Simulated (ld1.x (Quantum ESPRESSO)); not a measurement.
# An ultrasoft potential for C, from input to tests

Task: generate the file, and judge it by its errors in other configurations, its logarithmic derivatives, its ghosts and its cutoff.

Method: ld1.x (Quantum ESPRESSO) 7.5, PBE, scalar-relativistic.

## 1. Starting point

The settings as typed:

- element: carbon (C, Z = 6)
- type: ultrasoft
- frozen core: [He]
- valence charge: 4
- reference configuration: 2s2 2p2
- partial waves: 2s (bound): rcut 1.40, rcutus 1.50 bohr; 2s channel at 0.4 Ry: rcut 1.40, rcutus 1.50 bohr; 2p (bound): rcut 2.45, rcutus 3.35 bohr; 2p channel at 3.85 Ry: rcut 2.45, rcutus 3.35 bohr; 3d channel at -0.2 Ry: rcut 2.75, rcutus 3.40 bohr; 3d channel at 1.4 Ry: rcut 2.75, rcutus 3.40 bohr
- local potential: all-electron potential smoothed inside 2.40 bohr (lloc = -2)
- core correction: not asked for
- augmentation charge: built from norm-conserving waves at rcut, not smoothed further

## 2. The generation run

C.in

```
 &input
   title='C', zed=6., rel=1, dft='PBE', iswitch=3,
   config='[He] 2s2 2p2 3d-2',
   nld=3, rlderiv=3.70, eminld=-3.0, emaxld=5.0, deld=0.02
 /
 &inputp
   pseudotype=3, tm=.true., lloc=-2, rcloc=2.40,
   nlcc=.false.,
   file_pseudopw='C.UPF', file_wfcaegen='ae.wfc', file_wfcncgen='nc.wfc', file_beta='beta', file_chi='chi', file_wfcusgen='us.wfc'
 /
6
2S  1  0   2.00   0.00  1.40  1.50  0.0
2S  1  0   0.00   0.40  1.40  1.50  0.0
2P  2  1   2.00   0.00  2.45  3.35  0.0
2P  2  1   0.00   3.85  2.45  3.35  0.0
3D  3  2  -2.00  -0.20  2.75  3.40  0.0
3D  3  2  -2.00   1.40  2.75  3.40  0.0
 &test
   configts(1)='2s2 2p2'
 /
```

Started as:

```console
$ ld1.x < C.in > C.out
```

Output in C.out (without the banner and most projector matrices):

```text
     Program LD1 v.7.5
     --------------------------- All-electron run ----------------------------

     C
     scalar relativistic calculation

     atomic number is  6.00
     dft =PBE   lsd =0 sic =0 latt =0  beta=0.20 tr2=1.0E-14
     Exchange-correlation= PBE
                           (   1   4   3   4   0   0   0)
     mesh =1073 r(mesh) = 100.30751 a.u. xmin = -7.00 dx = 0.01250
     1 Ry =  13.60569312 eV, c = 137.03599908

     n l     nl                  e(Ry)          e(Ha)          e(eV)
     1 0     1S 1( 2.00)       -20.0931       -10.0465      -273.3801
     2 0     2S 1( 2.00)        -1.0107        -0.5053       -13.7509
     2 1     2P 1( 2.00)        -0.3885        -0.1942        -5.2856

     final scf error:  7.5E-15 reached in  29 iterations

     Etot =     -75.529949 Ry,     -37.764975 Ha,   -1027.637314 eV

     Ekin =      75.328024 Ry,      37.664012 Ha,    1024.889976 eV
     Encl =    -176.093472 Ry,     -88.046736 Ha,   -2395.873743 eV
     Eh   =      35.391585 Ry,      17.695793 Ha,     481.527051 eV
     Exc  =     -10.156087 Ry,      -5.078043 Ha,    -138.180598 eV

     normalization and overlap integrals

     s(1S/1S) =  1.000000  <r> =   0.2706  <r2> =    0.0993  r(max) =   0.1730
     s(2S/2S) =  1.000000  <r> =   1.5715  <r2> =    2.9912  r(max) =   1.2162
     s(2P/2P) =  1.000000  <r> =   1.7999  <r2> =    4.2589  r(max) =   1.2011

     ------------------------ End of All-electron run ------------------------

     --------------------- Generating US pseudopotential ---------------------

      Generating local potential from pseudized AE potential:
      Matching radius rcloc =   2.4000
      Enforcing V''(0)=0 (lloc=-2)

      Local pseudo, rcloc= 2.419 Estimated cut-off energy=     5.36 Ry

      Wfc   2S  rcut= 1.395  Using Troullier-Martins method
      Wfc-us  2S rcutus= 1.504  Estimated cut-off energy=    20.57 Ry

      Wfc   2S  rcut= 1.395  Using Troullier-Martins method
      Wfc-us  2S rcutus= 1.504  Estimated cut-off energy=    24.74 Ry

      Wfc   2P  rcut= 2.480  Using Troullier-Martins method
      Wfc-us  2P rcutus= 3.348  Estimated cut-off energy=     7.33 Ry

      Wfc   2P  rcut= 2.480  Using Troullier-Martins method
      Wfc-us  2P rcutus= 3.348  Estimated cut-off energy=    14.29 Ry

      Wfc   3D  rcut= 2.741  Using Troullier-Martins method
      Wfc-us  3D rcutus= 3.432  Estimated cut-off energy=     8.45 Ry

      Wfc   3D  rcut= 2.741  Using Troullier-Martins method
      Wfc-us  3D rcutus= 3.432  Estimated cut-off energy=    11.48 Ry

     ------------------- End of pseudopotential generation -------------------

     [... the all-electron block is printed once more ...]


     Computing logarithmic derivative in   3.72293
     Computing logarithmic derivative in   3.72293
     Computing the partial wave expansion
     R is outside the sphere for l=    0 j= 0.00
     R is outside the sphere for l=    0 j= 0.00
     R is outside the sphere for l=    1 j= 0.00
     R is outside the sphere for l=    1 j= 0.00
     R is outside the sphere for l=    2 j= 0.00
     R is outside the sphere for l=    2 j= 0.00

     ---------------------- Testing the pseudopotential ----------------------

     C
     scalar relativistic calculation

     atomic number is  6.00   valence charge is  4.00
     dft =PBE   lsd =0 sic =0 latt =0  beta=0.20 tr2=1.0E-14
     mesh =1073 r(mesh) = 100.30751 xmin = -7.00 dx = 0.01250

     n l     nl             e AE (Ry)        e PS (Ry)    De AE-PS (Ry)
     1 0     2S   1( 2.00)       -1.01067       -1.01067       -0.00000
     2 1     2P   1( 2.00)       -0.38849       -0.38849        0.00000

     eps = 2.1E-17  iter =  3

     Etot =     -75.529949 Ry,     -37.764975 Ha,   -1027.637314 eV
     Etotps =   -10.627427 Ry,      -5.313714 Ha,    -144.593515 eV

     Ekin =       2.999572 Ry,       1.499786 Ha,      40.811252 eV
     Encl =     -18.182107 Ry,      -9.091054 Ha,    -247.380173 eV
     Ehrt =       8.644675 Ry,       4.322337 Ha,     117.616789 eV
     Ecxc =      -2.804318 Ry,      -1.402159 Ha,     -38.154688 eV
     Epseu=      -1.285248 Ry,      -0.642624 Ha,     -17.486695 eV

     ---------------------- End of pseudopotential test ----------------------
```

Wall time 0.89 s (1 thread of Neoverse-V2, shared host). This counts the later configuration tests of the new file too.

All-electron and pseudo partial waves u(r) = r·R(r), from the program's wave files:

```
r (bohr)    2s AE   2s PS
   0.170  -0.3391  0.2177
   0.340  -0.0741  0.4171
   0.510   0.2603  0.5835
   0.680   0.5247  0.7077
   0.850   0.6982  0.7872
   1.020   0.7904  0.8256
   1.190   0.8204  0.8299
   1.360   0.8074  0.8084
   1.530   0.7671  0.7671
   1.700   0.7111  0.7111
   1.870   0.6475  0.6475
   2.040   0.5818  0.5818
   2.210   0.5174  0.5174
   2.380   0.4565  0.4565
   2.550   0.4002  0.4002
   2.720   0.3492  0.3492
   2.890   0.3034  0.3034
   3.060   0.2627  0.2627
   3.230   0.2269  0.2269
   3.400   0.1956  0.1956
   3.570   0.1682  0.1682
   3.740   0.1444  0.1444
   3.910   0.1239  0.1239
   4.080   0.1061  0.1061
   4.250   0.0907  0.0907
   4.420   0.0775  0.0775
```

## 3. Testing the new file in other configurations

C.test.in

```
 &input
   title='C', zed=6., rel=1, dft='PBE', iswitch=2,
   config='[He] 2s2 2p2 3d-2'
 /
 &test
   file_pseudo='C.UPF', nconf=8,
   configts(1)='2s2 2p2',
   configts(2)='2s2 2p1',
   configts(3)='2s2 2p0',
   configts(4)='2s1 2p0',
   configts(5)='2s1 2p2',
   configts(6)='2s1 2p3',
   configts(7)='2s2 2p2.3',
   configts(8)='2s2 2p1.5'
 /
```

Started as:

```console
$ ld1.x < C.test.in > C.test.out
```

C.test.out, the pseudopotential blocks, each with the warnings that came before it:

```text
     ---------------------- Testing the pseudopotential ----------------------

     C
     scalar relativistic calculation

     atomic number is  6.00   valence charge is  4.00
     dft =PBE   lsd =0 sic =0 latt =0  beta=0.20 tr2=1.0E-14
     mesh =1073 r(mesh) = 100.30751 xmin = -7.00 dx = 0.01250

     n l     nl             e AE (Ry)        e PS (Ry)    De AE-PS (Ry)
     1 0     2S   1( 2.00)       -1.01067       -1.01067       -0.00000
     2 1     2P   1( 2.00)       -0.38849       -0.38849        0.00000

     eps = 3.4E-17  iter =  3

     Etot =     -75.529950 Ry,     -37.764975 Ha,   -1027.637315 eV
     Etotps =   -10.627427 Ry,      -5.313714 Ha,    -144.593515 eV

     Ekin =       2.999572 Ry,       1.499786 Ha,      40.811252 eV
     Encl =     -18.182107 Ry,      -9.091054 Ha,    -247.380173 eV
     Ehrt =       8.644675 Ry,       4.322337 Ha,     117.616789 eV
     Ecxc =      -2.804318 Ry,      -1.402159 Ha,     -38.154688 eV
     Epseu=      -1.285248 Ry,      -0.642624 Ha,     -17.486695 eV

     ---------------------- End of pseudopotential test ----------------------

     ---------------------- Testing the pseudopotential ----------------------

     C
     scalar relativistic calculation

     atomic number is  6.00   valence charge is  4.00
     dft =PBE   lsd =0 sic =0 latt =0  beta=0.20 tr2=1.0E-14
     mesh =1073 r(mesh) = 100.30751 xmin = -7.00 dx = 0.01250

     n l     nl             e AE (Ry)        e PS (Ry)    De AE-PS (Ry)
     1 0     2S   1( 2.00)       -1.89321       -1.92917        0.03596  !
     2 1     2P   1( 1.00)       -1.24984       -1.25394        0.00410

     eps = 5.5E-15  iter = 25

     Etot =     -74.731642 Ry,     -37.365821 Ha,   -1016.775790 eV
     Etotps =    -9.816590 Ry,      -4.908295 Ha,    -133.561509 eV
     dEtot_ae =       0.798307 Ry
     dEtot_ps =       0.810837 Ry,   Delta E=      -0.012530 Ry

     Ekin =       2.940268 Ry,       1.470134 Ha,      40.004381 eV
     Encl =     -14.257238 Ry,      -7.128619 Ha,    -193.979609 eV
     Ehrt =       5.312216 Ry,       2.656108 Ha,      72.276379 eV
     Ecxc =      -2.102278 Ry,      -1.051139 Ha,     -28.602943 eV
     Epseu=      -1.709558 Ry,      -0.854779 Ha,     -23.259717 eV

     ---------------------- End of pseudopotential test ----------------------

     Warning: n=2, l=1 expected 0 nodes, found 1
     ---------------------- Testing the pseudopotential ----------------------

     C
     scalar relativistic calculation

     atomic number is  6.00   valence charge is  4.00
     dft =PBE   lsd =0 sic =0 latt =0  beta=0.20 tr2=1.0E-14
     mesh =1073 r(mesh) = 100.30751 xmin = -7.00 dx = 0.01250

     n l     nl             e AE (Ry)        e PS (Ry)    De AE-PS (Ry)
     1 0     2S   1( 2.00)       -2.96779       -2.93247       -0.03532  !
     2 1     2P   1( 0.00)       -2.33472       -2.18606       -0.14866  !

     eps = 2.1E-15  iter =  7

     Etot =     -72.956190 Ry,     -36.478095 Ha,    -992.619534 eV
     Etotps =    -8.098623 Ry,      -4.049311 Ha,    -110.187373 eV
     dEtot_ae =       2.573759 Ry
     dEtot_ps =       2.528805 Ry,   Delta E=       0.044955 Ry

     Ekin =       2.796277 Ry,       1.398139 Ha,      38.045289 eV
     Encl =      -9.990736 Ry,      -4.995368 Ha,    -135.930883 eV
     Ehrt =       2.630483 Ry,       1.315241 Ha,      35.789544 eV
     Ecxc =      -1.382939 Ry,      -0.691470 Ha,     -18.815845 eV
     Epseu=      -2.151708 Ry,      -1.075854 Ha,     -29.275477 eV

     ---------------------- End of pseudopotential test ----------------------

     ---------------------- Testing the pseudopotential ----------------------

     C
     scalar relativistic calculation

     atomic number is  6.00   valence charge is  4.00
     dft =PBE   lsd =0 sic =0 latt =0  beta=0.20 tr2=1.0E-14
     mesh =1073 r(mesh) = 100.30751 xmin = -7.00 dx = 0.01250

     n l     nl             e AE (Ry)        e PS (Ry)    De AE-PS (Ry)
     1 0     2S   1( 1.00)       -4.12371       -4.07227       -0.05143  !
     2 1     2P   1( 0.00)       -3.53554       -3.21642       -0.31912  !

     eps = 6.0E-15  iter = 16

     Etot =     -69.413985 Ry,     -34.706993 Ha,    -944.425378 eV
     Etotps =    -4.598920 Ry,      -2.299460 Ha,     -62.571492 eV
     dEtot_ae =       6.115964 Ry
     dEtot_ps =       6.028507 Ry,   Delta E=       0.087457 Ry

     Ekin =       1.614728 Ry,       0.807364 Ha,      21.969488 eV
     Encl =      -5.114862 Ry,      -2.557431 Ha,     -69.591245 eV
     Ehrt =       0.696171 Ry,       0.348086 Ha,       9.471890 eV
     Ecxc =      -0.599201 Ry,      -0.299600 Ha,      -8.152542 eV
     Epseu=      -1.195756 Ry,      -0.597878 Ha,     -16.269083 eV

     ---------------------- End of pseudopotential test ----------------------

     ---------------------- Testing the pseudopotential ----------------------

     C
     scalar relativistic calculation

     atomic number is  6.00   valence charge is  4.00
     dft =PBE   lsd =0 sic =0 latt =0  beta=0.20 tr2=1.0E-14
     mesh =1073 r(mesh) = 100.30751 xmin = -7.00 dx = 0.01250

     n l     nl             e AE (Ry)        e PS (Ry)    De AE-PS (Ry)
     1 0     2S   1( 1.00)       -1.90007       -2.00030        0.10023  !
     2 1     2P   1( 2.00)       -1.25670       -1.31820        0.06151  !

     eps = 2.9E-15  iter = 25

     Etot =     -74.088243 Ry,     -37.044121 Ha,   -1008.021894 eV
     Etotps =    -9.137769 Ry,      -4.568885 Ha,    -124.325684 eV
     dEtot_ae =       1.441707 Ry
     dEtot_ps =       1.489658 Ry,   Delta E=      -0.047951 Ry

     Ekin =       2.275631 Ry,       1.137816 Ha,      30.961540 eV
     Encl =     -13.948835 Ry,      -6.974418 Ha,    -189.783569 eV
     Ehrt =       5.083611 Ry,       2.541805 Ha,      69.166046 eV
     Ecxc =      -2.018260 Ry,      -1.009130 Ha,     -27.459833 eV
     Epseu=      -0.529916 Ry,      -0.264958 Ha,      -7.209868 eV

     ---------------------- End of pseudopotential test ----------------------

     ---------------------- Testing the pseudopotential ----------------------

     C
     scalar relativistic calculation

     atomic number is  6.00   valence charge is  4.00
     dft =PBE   lsd =0 sic =0 latt =0  beta=0.20 tr2=1.0E-14
     mesh =1073 r(mesh) = 100.30751 xmin = -7.00 dx = 0.01250

     n l     nl             e AE (Ry)        e PS (Ry)    De AE-PS (Ry)
     1 0     2S   1( 1.00)       -1.04376       -1.06085        0.01709  !
     2 1     2P   1( 3.00)       -0.41985       -0.43489        0.01504  !

     eps = 6.6E-15  iter = 25

     Etot =     -74.906837 Ry,     -37.453419 Ha,   -1019.159437 eV
     Etotps =   -10.003402 Ry,      -5.001701 Ha,    -136.103220 eV
     dEtot_ae =       0.623112 Ry
     dEtot_ps =       0.624025 Ry,   Delta E=      -0.000913 Ry

     Ekin =       2.478624 Ry,       1.239312 Ha,      33.723402 eV
     Encl =     -17.946552 Ry,      -8.973276 Ha,    -244.175278 eV
     Ehrt =       8.434397 Ry,       4.217199 Ha,     114.755823 eV
     Ecxc =      -2.743932 Ry,      -1.371966 Ha,     -37.333101 eV
     Epseu=      -0.225940 Ry,      -0.112970 Ha,      -3.074067 eV

     ---------------------- End of pseudopotential test ----------------------

     ---------------------- Testing the pseudopotential ----------------------

     C
     scalar relativistic calculation

     atomic number is  6.00   valence charge is  4.00
     dft =PBE   lsd =0 sic =0 latt =0  beta=0.20 tr2=1.0E-14
     mesh =1073 r(mesh) = 100.30751 xmin = -7.00 dx = 0.01250

     n l     nl             e AE (Ry)        e PS (Ry)    De AE-PS (Ry)
     1 0     2S   1( 2.00)       -0.79555       -0.77633       -0.01922  !
     2 1     2P   1( 2.30)       -0.18408       -0.16748       -0.01661  !

     eps = 3.6E-15  iter = 19

     Etot =     -75.615089 Ry,     -37.807544 Ha,   -1028.795691 eV
     Etotps =   -10.710034 Ry,      -5.355017 Ha,    -145.717434 eV
     dEtot_ae =      -0.085139 Ry
     dEtot_ps =      -0.082607 Ry,   Delta E=      -0.002533 Ry

     Ekin =       2.996268 Ry,       1.498134 Ha,      40.766303 eV
     Encl =     -19.185953 Ry,      -9.592977 Ha,    -261.038193 eV
     Ehrt =       9.639623 Ry,       4.819812 Ha,     131.153754 eV
     Ecxc =      -2.980381 Ry,      -1.490190 Ha,     -40.550148 eV
     Epseu=      -1.179591 Ry,      -0.589795 Ha,     -16.049150 eV

     ---------------------- End of pseudopotential test ----------------------

     ---------------------- Testing the pseudopotential ----------------------

     C
     scalar relativistic calculation

     atomic number is  6.00   valence charge is  4.00
     dft =PBE   lsd =0 sic =0 latt =0  beta=0.20 tr2=1.0E-14
     mesh =1073 r(mesh) = 100.30751 xmin = -7.00 dx = 0.01250

     n l     nl             e AE (Ry)        e PS (Ry)    De AE-PS (Ry)
     1 0     2S   1( 2.00)       -1.42412       -1.45253        0.02841  !
     2 1     2P   1( 1.50)       -0.78795       -0.80580        0.01785  !

     eps = 6.8E-15  iter = 14

     Etot =     -75.238653 Ry,     -37.619327 Ha,   -1023.674027 eV
     Etotps =   -10.330667 Ry,      -5.165334 Ha,    -140.555889 eV
     dEtot_ae =       0.291296 Ry
     dEtot_ps =       0.296760 Ry,   Delta E=      -0.005464 Ry

     Ekin =       2.982886 Ry,       1.491443 Ha,      40.584229 eV
     Encl =     -16.289939 Ry,      -8.144970 Ha,    -221.635914 eV
     Ehrt =       6.931943 Ry,       3.465972 Ha,      94.313896 eV
     Ecxc =      -2.464395 Ry,      -1.232197 Ha,     -33.529797 eV
     Epseu=      -1.491163 Ry,      -0.745581 Ha,     -20.288303 eV

     ---------------------- End of pseudopotential test ----------------------
```

Energies count from the reference configuration 2s2 2p2; the error is all-electron less pseudo. A star marks tests that logged a warning.

```csv
valence configuration,charge,ΔE all-electron (eV),error AE − PS (meV)
2s2 2p1,+1,10.862,-170
2s2 2p0 *,+2,35.018,+612
2s1 2p0,+3,83.212,+1190
2s1 2p2,+1,19.615,-652
2s1 2p3,0,8.478,-12
2s2 2p2.3,-0.3,-1.158,-34
2s2 2p1.5,+0.5,3.963,-74
```

## 4. Scattering by logarithmic derivatives

Taken from the files of the generation run. The phase is arctan(r·u′/u) with u = r·R, unwrapped, with energies in Ry. A pole is an energy at which the radial function vanishes at the test radius. The pseudo phase is shifted by a multiple of π to meet the all-electron one at the reference energy. Levels narrower than the energy grid can be missing from the poles. Left out: p, where the overlap operator is not positive , so their phases aren't trusted. The last column is the largest difference on the grid between −1 and +1 Ry.

| channel | radius (bohr) | reference (Ry) | poles AE | poles PS | window around the reference with phases within 0.05 rad (Ry) | largest difference near zero (rad) |
| --- | --- | --- | --- | --- | --- | --- |
| s | 3.72 | -1.01 | -0.97, 1.70 | -0.97, 1.70 | below 3.4 | 0.000 |
| d | 3.72 | -0.20 | 1.53, 4.51 | 1.53, 4.96 | below 2.5 | 0.002 |

Phases (rad) along the scan:

```
E (Ry)    d AE    d PS    s AE    s PS
 -3.00   1.422   1.422   1.408   1.408
 -2.52   1.410   1.410   1.391   1.391
 -2.04   1.394   1.394   1.366   1.366
 -1.56   1.373   1.373   1.321   1.321
 -1.08   1.342   1.342   0.806   0.806
 -0.60   1.290   1.290  -1.848  -1.848
 -0.12   1.183   1.183  -2.055  -2.055
  0.36   0.798   0.798  -3.010  -3.010
  0.84  -0.987  -0.986  -4.368  -4.368
  1.32  -1.489  -1.489  -4.624  -4.624
  1.80  -1.653  -1.652  -4.731  -4.731
  2.28  -1.837  -1.828  -4.814  -4.814
  2.76  -2.800  -2.558  -4.927  -4.930
  3.24  -4.389  -4.288  -5.267  -5.288
  3.72  -4.595  -4.549  -7.099  -7.153
  4.20  -4.676  -4.638  -7.623  -7.635
  4.68  -4.730  -4.689  -7.745  -7.752
```

## 5. Plane-wave convergence, by spherical Bessel functions

This step uses the generator's waves and projectors in a separate script. Basis: spherical Bessel functions vanishing at 20 bohr, q² up to the cutoff; potential fixed at the reference.

No cutoffs are read. The overlap operator is not positive in p (lowest eigenvalue -0.371), so the test is not defined there. The ghost test is not conclusive.

## 6. Summary of results

| quantity | value |
| --- | --- |
| cutoffs | not determined |
| bound ghosts | not determined |
| largest test error (AE − PS) | +1190 meV, for 2s1 2p0 |
| largest phase difference near zero energy, channels read | 0.002 rad |
| lowest eigenvalue of the overlap (Bessel basis) | -0.371 (p) |

In words: The overlap operator is not positive definite in p, so a plane-wave run would break down once the basis is large enough. By total energies transferability is poor: the largest error is 1190 meV on 83.2 eV, for 2s1 2p0. That test lies far up in energy; among those under 40 eV, nearer to bonding, the largest error is 652 meV. No cutoffs are read. Ghosts could not be judged. Near zero energy the phases of the channels with partial waves that could be evaluated agree within 0.002 rad. All of this concerns the isolated atom, not yet a solid.
